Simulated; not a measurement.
# A Sn vacancy in zincblende SnC, 63 atoms, charge −4, part 2 of 3

PAW. The steps go on from the part before.

## (4) Nudged elastic band for the jump

Contents of in.yaml:

```yaml
crystal:
  lattice:
    - [10.067962, 0.000000, 0.000000]
    - [0.000000, 10.067962, 0.000000]
    - [0.000000, 0.000000, 10.067962]
  atoms:
    - { symbol: Sn, position: [0.999839, 0.999715, 0.999928] }
    - { symbol: Sn, position: [0.999780, 0.999207, 0.500311] }
    - { symbol: Sn, position: [0.999708, 0.500158, 0.999632] }
    - { symbol: Sn, position: [0.999841, 0.499504, 0.499820] }
    - { symbol: Sn, position: [0.500305, 0.999420, 0.999682] }
    - { symbol: Sn, position: [0.499874, 0.999654, 0.499830] }
    - { symbol: Sn, position: [0.499868, 0.499497, 0.999885] }
    - { symbol: Sn, position: [0.251056, 0.250755, 0.999596] }
    - { symbol: Sn, position: [0.255161, 0.254871, 0.503939] }
    - { symbol: Sn, position: [0.250407, 0.749072, 0.000825] }
    - { symbol: Sn, position: [0.254126, 0.745454, 0.496539] }
    - { symbol: Sn, position: [0.749391, 0.250143, 0.000921] }
    - { symbol: Sn, position: [0.745683, 0.253813, 0.496446] }
    - { symbol: Sn, position: [0.748954, 0.748606, 0.998329] }
    - { symbol: Sn, position: [0.744418, 0.744133, 0.502521] }
    - { symbol: Sn, position: [0.251071, 0.999372, 0.250887] }
    - { symbol: Sn, position: [0.250458, 0.000704, 0.749241] }
    - { symbol: Sn, position: [0.255094, 0.503741, 0.255239] }
    - { symbol: Sn, position: [0.254152, 0.496265, 0.745693] }
    - { symbol: Sn, position: [0.749331, 0.000675, 0.250517] }
    - { symbol: Sn, position: [0.748836, 0.997946, 0.749000] }
    - { symbol: Sn, position: [0.745642, 0.496273, 0.254094] }
    - { symbol: Sn, position: [0.744475, 0.502196, 0.744364] }
    - { symbol: Sn, position: [0.999540, 0.250723, 0.250973] }
    - { symbol: Sn, position: [0.000971, 0.250255, 0.749327] }
    - { symbol: Sn, position: [0.000855, 0.748997, 0.250474] }
    - { symbol: Sn, position: [0.998315, 0.748645, 0.748910] }
    - { symbol: Sn, position: [0.503900, 0.254905, 0.255175] }
    - { symbol: Sn, position: [0.496539, 0.253801, 0.745690] }
    - { symbol: Sn, position: [0.496473, 0.745464, 0.254138] }
    - { symbol: Sn, position: [0.502539, 0.744113, 0.744402] }
    - { symbol: C, position: [0.125164, 0.124955, 0.125157] }
    - { symbol: C, position: [0.123968, 0.123807, 0.623793] }
    - { symbol: C, position: [0.124001, 0.623608, 0.124007] }
    - { symbol: C, position: [0.124973, 0.624877, 0.625151] }
    - { symbol: C, position: [0.623796, 0.123702, 0.124003] }
    - { symbol: C, position: [0.625194, 0.124673, 0.625233] }
    - { symbol: C, position: [0.625124, 0.624954, 0.125043] }
    - { symbol: C, position: [0.626016, 0.625606, 0.625890] }
    - { symbol: C, position: [0.374816, 0.374696, 0.125883] }
    - { symbol: C, position: [0.373057, 0.372778, 0.628244] }
    - { symbol: C, position: [0.375816, 0.875921, 0.123855] }
    - { symbol: C, position: [0.374097, 0.874492, 0.625050] }
    - { symbol: C, position: [0.876280, 0.375688, 0.123855] }
    - { symbol: C, position: [0.874729, 0.373775, 0.625115] }
    - { symbol: C, position: [0.874386, 0.874120, 0.124527] }
    - { symbol: C, position: [0.874554, 0.874272, 0.623236] }
    - { symbol: C, position: [0.374866, 0.125514, 0.374946] }
    - { symbol: C, position: [0.375894, 0.123646, 0.876163] }
    - { symbol: C, position: [0.373090, 0.627926, 0.373180] }
    - { symbol: C, position: [0.374081, 0.624817, 0.874705] }
    - { symbol: C, position: [0.876323, 0.123600, 0.375909] }
    - { symbol: C, position: [0.874449, 0.124272, 0.874230] }
    - { symbol: C, position: [0.874652, 0.624778, 0.374105] }
    - { symbol: C, position: [0.874653, 0.622850, 0.874535] }
    - { symbol: C, position: [0.125769, 0.374586, 0.374912] }
    - { symbol: C, position: [0.123964, 0.375634, 0.876252] }
    - { symbol: C, position: [0.124074, 0.875905, 0.375606] }
    - { symbol: C, position: [0.124459, 0.874239, 0.874380] }
    - { symbol: C, position: [0.628294, 0.372768, 0.372891] }
    - { symbol: C, position: [0.625196, 0.373783, 0.874663] }
    - { symbol: C, position: [0.625139, 0.874455, 0.374127] }
    - { symbol: C, position: [0.623074, 0.874263, 0.874732] }
  symmetry: { detect: false }
kpoints:
  mp_grid: { grid: [1, 1, 1], shift: [0.25, 0.25, 0.25] }
hamiltonian:
  xc: pbesol
total_charge: -4
scf:
  occupations: { method: fermi_dirac, width: 0.01 }
neb:
  images: 5
  f_tol: 0.06
  max_iterations: 90
  relax_end_points: true
  final_atoms:
    - { symbol: Sn, position: [0.999839, 0.999715, 0.999928] }
    - { symbol: Sn, position: [0.999780, 0.999207, 0.500311] }
    - { symbol: Sn, position: [0.999708, 0.500158, 0.999632] }
    - { symbol: Sn, position: [0.999841, 0.499504, 0.499820] }
    - { symbol: Sn, position: [0.500305, 0.999420, 0.999682] }
    - { symbol: Sn, position: [0.499874, 0.999654, 0.499830] }
    - { symbol: Sn, position: [0.499868, 0.499497, 0.999885] }
    - { symbol: Sn, position: [0.251056, 0.250755, 0.999596] }
    - { symbol: Sn, position: [0.255161, 0.254871, 0.503939] }
    - { symbol: Sn, position: [0.250407, 0.749072, 0.000825] }
    - { symbol: Sn, position: [0.254126, 0.745454, 0.496539] }
    - { symbol: Sn, position: [0.749391, 0.250143, 0.000921] }
    - { symbol: Sn, position: [0.745683, 0.253813, 0.496446] }
    - { symbol: Sn, position: [0.748954, 0.748606, 0.998329] }
    - { symbol: Sn, position: [0.744418, 0.744133, 0.502521] }
    - { symbol: Sn, position: [0.251071, 0.999372, 0.250887] }
    - { symbol: Sn, position: [0.250458, 0.000704, 0.749241] }
    - { symbol: Sn, position: [0.255094, 0.503741, 0.255239] }
    - { symbol: Sn, position: [0.254152, 0.496265, 0.745693] }
    - { symbol: Sn, position: [0.749331, 0.000675, 0.250517] }
    - { symbol: Sn, position: [0.748836, 0.997946, 0.749000] }
    - { symbol: Sn, position: [0.745642, 0.496273, 0.254094] }
    - { symbol: Sn, position: [0.744475, 0.502196, 0.744364] }
    - { symbol: Sn, position: [0.999540, 0.250723, 0.250973] }
    - { symbol: Sn, position: [0.000971, 0.250255, 0.749327] }
    - { symbol: Sn, position: [0.000855, 0.748997, 0.250474] }
    - { symbol: Sn, position: [0.998315, 0.748645, 0.748910] }
    - { symbol: Sn, position: [0.503900, 0.254905, 0.255175] }
    - { symbol: Sn, position: [0.496539, 0.253801, 0.745690] }
    - { symbol: Sn, position: [0.496473, 0.745464, 0.254138] }
    - { symbol: Sn, position: [0.500000, 0.500000, 0.500000] }
    - { symbol: C, position: [0.125164, 0.124955, 0.125157] }
    - { symbol: C, position: [0.123968, 0.123807, 0.623793] }
    - { symbol: C, position: [0.124001, 0.623608, 0.124007] }
    - { symbol: C, position: [0.124973, 0.624877, 0.625151] }
    - { symbol: C, position: [0.623796, 0.123702, 0.124003] }
    - { symbol: C, position: [0.625194, 0.124673, 0.625233] }
    - { symbol: C, position: [0.625124, 0.624954, 0.125043] }
    - { symbol: C, position: [0.626016, 0.625606, 0.625890] }
    - { symbol: C, position: [0.374816, 0.374696, 0.125883] }
    - { symbol: C, position: [0.373057, 0.372778, 0.628244] }
    - { symbol: C, position: [0.375816, 0.875921, 0.123855] }
    - { symbol: C, position: [0.374097, 0.874492, 0.625050] }
    - { symbol: C, position: [0.876280, 0.375688, 0.123855] }
    - { symbol: C, position: [0.874729, 0.373775, 0.625115] }
    - { symbol: C, position: [0.874386, 0.874120, 0.124527] }
    - { symbol: C, position: [0.874554, 0.874272, 0.623236] }
    - { symbol: C, position: [0.374866, 0.125514, 0.374946] }
    - { symbol: C, position: [0.375894, 0.123646, 0.876163] }
    - { symbol: C, position: [0.373090, 0.627926, 0.373180] }
    - { symbol: C, position: [0.374081, 0.624817, 0.874705] }
    - { symbol: C, position: [0.876323, 0.123600, 0.375909] }
    - { symbol: C, position: [0.874449, 0.124272, 0.874230] }
    - { symbol: C, position: [0.874652, 0.624778, 0.374105] }
    - { symbol: C, position: [0.874653, 0.622850, 0.874535] }
    - { symbol: C, position: [0.125769, 0.374586, 0.374912] }
    - { symbol: C, position: [0.123964, 0.375634, 0.876252] }
    - { symbol: C, position: [0.124074, 0.875905, 0.375606] }
    - { symbol: C, position: [0.124459, 0.874239, 0.874380] }
    - { symbol: C, position: [0.628294, 0.372768, 0.372891] }
    - { symbol: C, position: [0.625196, 0.373783, 0.874663] }
    - { symbol: C, position: [0.625139, 0.874455, 0.374127] }
    - { symbol: C, position: [0.623074, 0.874263, 0.874732] }
```

Command:

```bash
> dft run in.yaml --threads 8 --pin off --max-ram 118750MiB --runs-dir r --events-out ev --progress --plain --backend cuda --devices 0, --max-vram 170GiB
```

Log:

```text
Pseudopotentials: kind: paw
Functional definition: PBEsol
  exchange = pbesol_x
  correlation = pbesol_c
parallel-image band execution: 3 concurrent image workers
NEB image 0
Crystal: 63 atoms, lattice volume = 1020.527 Å³
Basis set: ecut = 420 eV, 20005 PW (Γ), exchange–correlation on 144×144×144 points (8 copies of the dense FFT grid, shifted against one another)
Bands: 346, of which v1, the nominal top of the filled ones, is band 283 counted from 1 (282 counted from 0)
Symmetry: 1 space group operations
k-points: 1
Non-local potential: Sn, projectors of the file, l = 0: 2, l = 1: 2, l = 2: 2, l = 3: 2
Non-local potential: C, projectors of the file, l = 0: 2, l = 1: 2, l = 2: 1
PAW form: soft (Blöchl's): semilocal exchange-correlation on the pseudo side does not see the compensation charge
PAW frozen core: Sn, regenerated for the run's functional, and the local potential with it (the file was generated under x = pbe(κ = 0.804, μ = 0.2195149727645171), c = pbe(β = 0.06672455060314922))
PAW frozen core: C, regenerated for the run's functional, and the local potential with it (the file was generated under x = pbe(κ = 0.804, μ = 0.2195149727645171), c = pbe(β = 0.06672455060314922))
PAW one-centre angular grid: Sn, 590 points (default); XC on 64 Gauss nodes
PAW one-centre angular grid: C, 110 points (default); XC on 64 Gauss nodes
Initial density: superposition of atomic densities (neutral atoms scaled as one to the charged cell's electrons: chi_scale 0, normalization atom), corrected by the library's trained network
Initial wavefunctions: pseudopotential atomic-orbital guess
Functional: x = pbesol(κ = 0.804, μ = 0.12345679012345678), c = pbesol(β = 0.046)
SCF iter   1: F=—  HF=-192239.835850 eV  |F-HF|=—  |Δ(HF+E_count)|=         —  Δρ=2.42e-2  dr2=8.66e0  ethr=1.77e-3  ⟨swp⟩=6.0  Hψ=1323  notcnv=0  defer=26
preconditioner: auto → Resta (q_TF=auto, 2.473 Å⁻¹)  ε∞=3.5  [insulator: Δε(μ)=1.664 eV  Ē_g=17.628 eV  σ=0.010 eV  W_gap=1.00  n_scr=250 (ndim 8)  ℏωp=27.7 eV  f_vac=0.004  D(μ)=0.00/eV (n_scr^D=0)  ε∞_Penn≈3.5]
SCF iter   2: F=—  HF=-192237.461074 eV  |F-HF|=—  |Δ(HF+E_count)|=    2.37e0  Δρ=9.36e-3  dr2=1.51e0  ethr=1.53e-3  ⟨swp⟩=3.0  Hψ=685  notcnv=0  defer=59
[... 4 lines of SCF cycles left out ...]
SCF iter   7: F=—  HF=-192236.900779 eV  |F-HF|=—  |Δ(HF+E_count)|=   2.99e-3  Δρ=7.33e-6  dr2=8.25e-7  ethr=1.17e-9  ⟨swp⟩=3.0  Hψ=571  notcnv=0  defer=59
SCF iter   8: F=-192236.900779 eV  HF=-192236.900779 eV  |F-HF|=4.19e-9  |Δ(HF+E_count)|=   7.70e-8  Δρ=2.24e-6  dr2=7.62e-8  ethr=1.77e-11  ⟨swp⟩=3.0  Hψ=1148  notcnv=0
SCF 1 converged in 8 iterations: F = -192236.900779 eV  dr2 = 7.62e-8
NSCF: frozen V_eff on 1 k-points
NEB image 6
[... 10 lines left out ...]
SCF 2 converged in 9 iterations: F = -192235.359550 eV  dr2 = 1.00e-8
NSCF: frozen V_eff on 1 k-points
NEB end point (image 0): max|allowed force component| = 2.541e-2 eV/Å (the criterion of neb.relax_end_points is 1.200e-2)
NEB end point (image 6): max|allowed force component| = 2.077e0 eV/Å (the criterion of neb.relax_end_points is 1.200e-2)
NEB image 0, for its relaxation
[... 2 lines left out ...]
[... from here the SCF cycle lines were not kept, up to the last twenty ...]
[... 1 line left out ...]
NEB image 0, for its relaxation
[... 1 line left out ...]
NEB image 0, for its relaxation
[... 1 line left out ...]
NEB image 0
[... 1 line left out ...]
NSCF: frozen V_eff on 1 k-points
NEB end point (image 0): relaxed in 18 SCF iterations, 0.000801 eV lower, largest move of an atom 0.004 Å; not tested for a saddle point
NEB image 6, for its relaxation
[... 1 line left out ...]
NEB image 6, for its relaxation
[... 1 line left out ...]
NEB image 6, for its relaxation
[... 1 line left out ...]
NEB image 6, for its relaxation
[... 1 line left out ...]
NEB image 6, for its relaxation
[... 1 line left out ...]
NEB image 6, for its relaxation
[... 1 line left out ...]
NEB image 6, for its relaxation
[... 1 line left out ...]
NEB image 6
[... 1 line left out ...]
NSCF: frozen V_eff on 1 k-points
[... 16 lines left out ...]
SCF converged after 6 iterations
Free energy (F): -192234.737009 eV
Harris-Foulkes:  -192234.737009 eV  (|F-HF|=1.16e-10)
Internal energy: -192234.737009 eV  (E = F + TS)
E sigma→0 (E₀):  -192234.737009 eV
Fermi energy:    11.504995 eV
--- Per-component energies (eV) ---
  E_band       = -1952.465826
  E_kinetic    = 8665.901093
  E_local      = -29592.060416  (includes V_loc(G=0)·N_el)
  E_nonlocal   = -41.645107
  E_hartree    = 17674.968112
  E_xc         = -13272.938593
  E_vxc        = -4903.547992  (∫ρ·V_xc dr)
  E_paw        = -129208.197457  (= ΣΔE_a)
  E_vpaw       = -11431.049859  (= ΣTr[D̂ρ^β])
  E_aug_tail   = 0.000192  (compensation charges beyond the density's cutoff)
  E_ewald      = -46470.270081
  E_core_change = 9.505249  (= ΣΔE_core)
  E_smearing   = -0.000000  (= −TS)
  E_closure    = -0.000000  (closes the sum)
  E_deformation_potential = -68.890144  (in the stress; not in F)
  Σ components = -192234.737009   (vs F -192234.737009, Δ=0.00e0)
--- Forces (eV/Å), atoms counted from 1 ---
  atom   1  Sn     0.00297649    -0.00025437    -0.00025364
  atom   2  Sn    -0.00355298     0.00189317     0.00109107
[... 7 atoms left out ...]
  atom  10  Sn    -0.00310088     0.01214158     0.00507603
  atom  11  Sn    -0.00322282    -0.00408332    -0.00577157
[... 3 atoms left out ...]
  atom  15  Sn     0.00743261    -0.01101506    -0.01942494
[... 1 atom left out ...]
  atom  17  Sn    -0.00310040     0.00507688     0.01214534
[... 5 atoms left out ...]
  atom  23  Sn     0.00742624    -0.01941686    -0.01101373
[... 4 atoms left out ...]
  atom  28  Sn    -0.00248970    -0.00015105    -0.00015046
[... 1 atom left out ...]
  atom  30  Sn    -0.00351676    -0.00158787    -0.00024029
  atom  31  Sn     0.02983838     0.01556160     0.01556856
[... 7 atoms left out ...]
  atom  39  C     -0.03546968     0.02589704     0.02590591
[... 1 atom left out ...]
  atom  41  C     -0.00097122    -0.00789895    -0.00187965
[... 1 atom left out ...]
  atom  43  C      0.00325984    -0.01129852     0.00098607
[... 6 atoms left out ...]
  atom  50  C     -0.00098077    -0.00186782    -0.00792045
  atom  51  C      0.00325934     0.00098893    -0.01128933
[... 8 atoms left out ...]
  atom  60  C      0.00173001     0.00267792     0.00269115
[... 3 atoms left out ...]
  max |Σ_I F_I| component: 1.10e-5 eV/Å
--- Band table (eV) ---
[... 1 line left out ...]
--- NEB band (7 images, 10 band iterations, 590 SCF iterations, 63 more in tests of the images' electronic states and relaxations of end points) ---
  forward barrier  = 2.164571 eV
  backward barrier = 2.164561 eV
  lagrangian_above_aufbau_ev (what the smearing adds, to first order; not taken off the barriers): saddle image -0.000000 eV, end points -0.000000 and -0.000000 eV
  climbing image's point = a first-order saddle point (lowest curvatures found: -1.12 and 0.62 eV/Å²)
  energies are F+E_penalty+E_count in eV, relative to image 0
  image     s (Å)  Δ vs image 0  max|band force component| (eV/Å)
      0    0.0000      0.000000                                 —
      1    0.7380      0.688261                          2.753e-2
      2    1.4761      1.851168                          4.179e-2
  *   3    2.2141      2.164571                          3.638e-2
      4    2.8634      1.731991                          3.645e-2
      5    3.5129      0.501842                          3.305e-2
      6    4.1624      0.000010                                 —
  saddle-point geometry (image 3):
  cell:  # Å, volume = 1020.5275 Å³
    - [10.067962, 0.0, 0.0]
    - [0.0, 10.067962, 0.0]
    - [0.0, 0.0, 10.067962]
  atoms:
    - { symbol: Sn, position: [1.0002922023444303, 0.9978259955507607, 0.9980882695244507] }
    - { symbol: Sn, position: [1.0008242610359115, 1.0075754800807155, 0.5005549028427118] }
[... 8 atoms left out ...]
    - { symbol: Sn, position: [0.22959798720891356, 0.7592875133708492, 0.49299379389054954] }
[... 11 atoms left out ...]
    - { symbol: Sn, position: [0.7575747998880983, 0.49772436060184333, 0.7513869353378123] }
[... 4 atoms left out ...]
    - { symbol: Sn, position: [0.5067855210908888, 0.25434051374247435, 0.25460278802319314] }
[... 1 atom left out ...]
    - { symbol: Sn, position: [0.49803200182619356, 0.7482374515186909, 0.2558980569110614] }
    - { symbol: Sn, position: [0.461621139647563, 0.6148795912151268, 0.6151419295842645] }
[... 7 atoms left out ...]
    - { symbol: C, position: [0.6617503037630177, 0.6302119417812813, 0.6304742162719078] }
[... 1 atom left out ...]
    - { symbol: C, position: [0.37170069018166474, 0.39141047323801514, 0.6361632516086192] }
[... 8 atoms left out ...]
    - { symbol: C, position: [0.37170086076761, 0.6359008555859372, 0.3916731013442867] }
[... 9 atoms left out ...]
    - { symbol: C, position: [0.6214708747235678, 0.3789069637375927, 0.3791692411307993] }
[... 3 atoms left out; the next input holds them all, rounded ...]
```

Wall time 28 s (1 × NVIDIA GB200 with 8 threads of Arm Neoverse-V2, shared host); peak host memory 2.5 GiB.

The converged band, image by image:

```csv
image,path (Å),energy (eV),Sn31: x,y,z (Å)
0,0.00,0.000,5.059,7.493,7.495
1,0.74,0.688,4.926,7.158,7.161
2,1.48,1.851,4.713,6.694,6.697
3,2.21,2.165,4.648,6.191,6.193
4,2.86,1.732,4.786,5.765,5.767
5,3.51,0.502,4.982,5.365,5.368
6,4.16,0.000,5.074,5.083,5.086
```

At the highest image the nearest atoms to Sn31 are C39 at 2.03 Å, C50 at 2.43 Å, C41 at 2.43 Å, C43 at 2.61 Å, C51 at 2.61 Å.

The barrier read from these images is 2.16 eV, at the single k point (¼, ¼, ¼) in a cell of 63 atoms.

(Part 2 of 3 ends here.)
